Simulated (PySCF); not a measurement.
# [C2CuO2]+ ([Cu(CO)2]+) at 6 levels

Aim: a comparison of 6 runs (HF/def2-SVP, PBE0/def2-SVP, B3LYP/6-31G*, r2SCAN/cc-pVDZ, TPSSh/def2-SVPD, BLYP/pcseg-2) of [C2CuO2]+ ([Cu(CO)2]+). Input form: a Python script.

The results are computed with PySCF 2.14.0.

### 1 The system as given

[C2CuO2]+ has 5 atoms, charge +1, and is taken as a singlet. As SMILES, `[O+]#[C-]->[Cu+]<-[C-]#[O+]`. Geometry: a GFN2-xTB relaxation, a rough one for these elements and not checked as a minimum.

Bond lengths: Cu1–C2 1.931 Å, C2–O3 1.111 Å, Cu1–C4 1.929 Å, C4–O5 1.112 Å. Angles: Cu1–C2–O3 179.5°, C2–Cu1–C4 179.3°, Cu1–C4–O5 179.7°.

### 2 Energy and gradient at HF/def2-SVP (run 1)

job.py

```python
from pyscf import gto, scf

molecule = gto.Mole()
molecule.atom = '''
Cu     0.006463     0.025228    -0.002230
C      0.009959     0.020579     3.647682
O     -0.004309     0.020655     5.747961
C     -0.001172    -0.015798    -3.646567
O     -0.010960    -0.050664    -5.746827
'''
molecule.verbose = 4
molecule.charge = 1
molecule.max_memory = 1860
molecule.unit = 'bohr'
molecule.basis = 'def2-svp'
molecule.spin = 0
molecule.build()

myscf = scf.RHF(molecule)
myscf.conv_tol = 1e-10
myscf.kernel()
if not myscf.converged:
    myscf = myscf.newton().run(myscf.mo_coeff, myscf.mo_occ)

e_tot = myscf.e_tot
print(f'total energy: {e_tot:.8f} hartree')
grad = myscf.nuc_grad_method().kernel()
dip = myscf.dip_moment()
pop, q = myscf.mulliken_pop()
```

Run with:

```sh
$ OMP_NUM_THREADS=1 python job.py
```

The log of the run:

```text
PySCF version 2.14.0

[... 63 lines left out ...]
converged SCF energy = -1863.79834312102
total energy: -1863.79834312 hartree
[... 12 lines left out ...]
WARN: System has nonzero charge 1; the dipole moment is origin-dependent.
[... 2 lines left out ...]
Dipole moment(X, Y, Z, Debye):  0.01638,  0.04892, -0.00002
[... 93 lines left out ...]
charge of    4O =     -0.00514
```

Wall time 16 s (1 thread of AMD EPYC (Zen 3), shared host); peak memory 0.17 GiB.

### 3 Energy and gradient at PBE0/def2-SVP (run 2)

calc.py

```python
import pyscf.grad
from pyscf import gto, dft

mol = gto.Mole()
mol.atom = '''
Cu     0.006463     0.025228    -0.002230
C      0.009959     0.020579     3.647682
O     -0.004309     0.020655     5.747961
C     -0.001172    -0.015798    -3.646567
O     -0.010960    -0.050664    -5.746827
'''
mol.unit = 'bohr'
mol.charge = 1
mol.verbose = 3
mol.basis = 'def2-svp'
mol.max_memory = 1860
mol.build()

mf = dft.RKS(mol, xc='pbe0')
mf.grids.level = 5
mf.conv_tol = 1e-10
mf.kernel()
if not mf.converged:
    mf = mf.newton().run(mf.mo_coeff, mf.mo_occ)

etot = mf.e_tot
print('E = %.10f Eh' % etot)
grad = mf.Gradients().kernel()
dip = mf.dip_moment()
pop, q = mf.mulliken_pop()
```

Run with:

```sh
$ OMP_NUM_THREADS=1 python calc.py
```

The log of the run:

```text
converged SCF energy = -1866.03659394086
E = -1866.0365939409 Eh
--------------- RKS gradients ---------------
         x                y                z
0 Cu    -0.0001464351     0.0001425679    -0.0003890963
1 C     0.0001765451    -0.0001703355     0.0172585096
2 O    -0.0000677760     0.0000558027    -0.0165012758
3 C     0.0000208414    -0.0001976248    -0.0165775406
4 O     0.0000168021     0.0001695455     0.0162094347
----------------------------------------------

WARN: System has nonzero charge 1; the dipole moment is origin-dependent.
[... 2 lines left out ...]
Dipole moment(X, Y, Z, Debye):  0.01166,  0.04154,  0.00401
[... 93 lines left out ...]
charge of    4O =      0.12935
```

Run time: 54 s. Hardware: 1 thread of AMD EPYC (Zen 3), shared host; peak memory 0.85 GiB.

Runs 3 to 5 aren't shown in full; the table further down has their settings and results.

### 4 Energy and gradient at BLYP/pcseg-2 (run 6)

job.py

```python
from pyscf import gto, dft

molecule = gto.M(
    atom=[
    ('Cu', (0.003420, 0.013350, -0.001180)),
    ('C', (0.005270, 0.010890, 1.930270)),
    ('O', (-0.002280, 0.010930, 3.041690)),
    ('C', (-0.000620, -0.008360, -1.929680)),
    ('O', (-0.005800, -0.026810, -3.041090)),
],
    verbose=4,
    charge=1,
    max_memory=1860,
    basis='pcseg-2',
)

calc0 = dft.RKS(molecule)
calc0.xc = 'blyp'
calc0.grids.level = 5
calc0.conv_tol = 1e-10
calc0.kernel()
if not calc0.converged:
    calc0 = calc0.newton().run(calc0.mo_coeff, calc0.mo_occ)

e_tot = calc0.e_tot
print(f'total energy: {e_tot:.8f} hartree')
grad = calc0.nuc_grad_method().kernel()
calc0.analyze()
```

Run with:

```sh
$ OMP_NUM_THREADS=1 python job.py
```

The log of the run:

```text
PySCF version 2.14.0

[... 133 lines left out ...]
MO #16  energy= -0.736840906736349 occ= 2
[... 31 lines left out ...]
MO #48  energy= 0.217402150415252  occ= 0
[... 31 lines left out ...]
MO #80  energy= 1.28895598684964   occ= 0
[... 31 lines left out ...]
MO #112 energy= 2.9340062139266    occ= 0
[... 31 lines left out ...]
MO #144 energy= 4.73639743444349   occ= 0
[... 31 lines left out ...]
MO #176 energy= 12.13057680126     occ= 0
[... 185 lines left out ...]
WARN: System has nonzero charge 1; the dipole moment is origin-dependent.
Location of origin: [0. 0. 0.]

Dipole moment(X, Y, Z, Debye):  0.01201,  0.03895,  0.00471
```

Wall time 6.2 min (1 thread of AMD EPYC (Zen 3), shared host); peak memory 2.4 GiB.

### 5 All runs side by side

```
run                               level  integration grid  Cartesian functions   energy (Eh)  HOMO energy (eV)  LUMO energy (eV)  HOMO–LUMO gap (eV)  wall time
  1                         HF/def2-SVP                 –                   no  -1863.798343            -19.08             -3.45               15.63       16 s
  2                       PBE0/def2-SVP                 5                   no  -1866.036594            -14.45             -7.65                6.80       54 s
  3  B3LYP/6-31G* (Cartesian functions)                 5                  yes  -1866.686345            -13.32             -7.93                5.39       72 s
  4                      r2SCAN/cc-pVDZ                 5                   no  -1866.880075            -12.99             -8.67                4.31    2.3 min
  5                     TPSSh/def2-SVPD                 5                   no  -1866.563345            -13.50             -8.30                5.20    2.3 min
  6                        BLYP/pcseg-2                 5                   no  -1867.172316            -12.85             -8.80                4.05    6.2 min
```

### 6 Summary of results

| quantity | value |
| --- | --- |
| run 6: total energy | -1867.17232 Eh |
| run 6: HOMO energy | -12.85 eV |
| run 6: LUMO energy | -8.80 eV |
| run 6: HOMO–LUMO gap | 4.05 eV |
| run 6: largest force on an atom | 2.220 eV/Å |

What this shows: The HOMO–LUMO gap runs from 4.05 eV (BLYP/pcseg-2) to 15.63 eV (HF/def2-SVP). The two ends differ in method and basis. Totals of different functionals can't be ranked against each other. All runs together took 13 min, the longest 6.2 min.
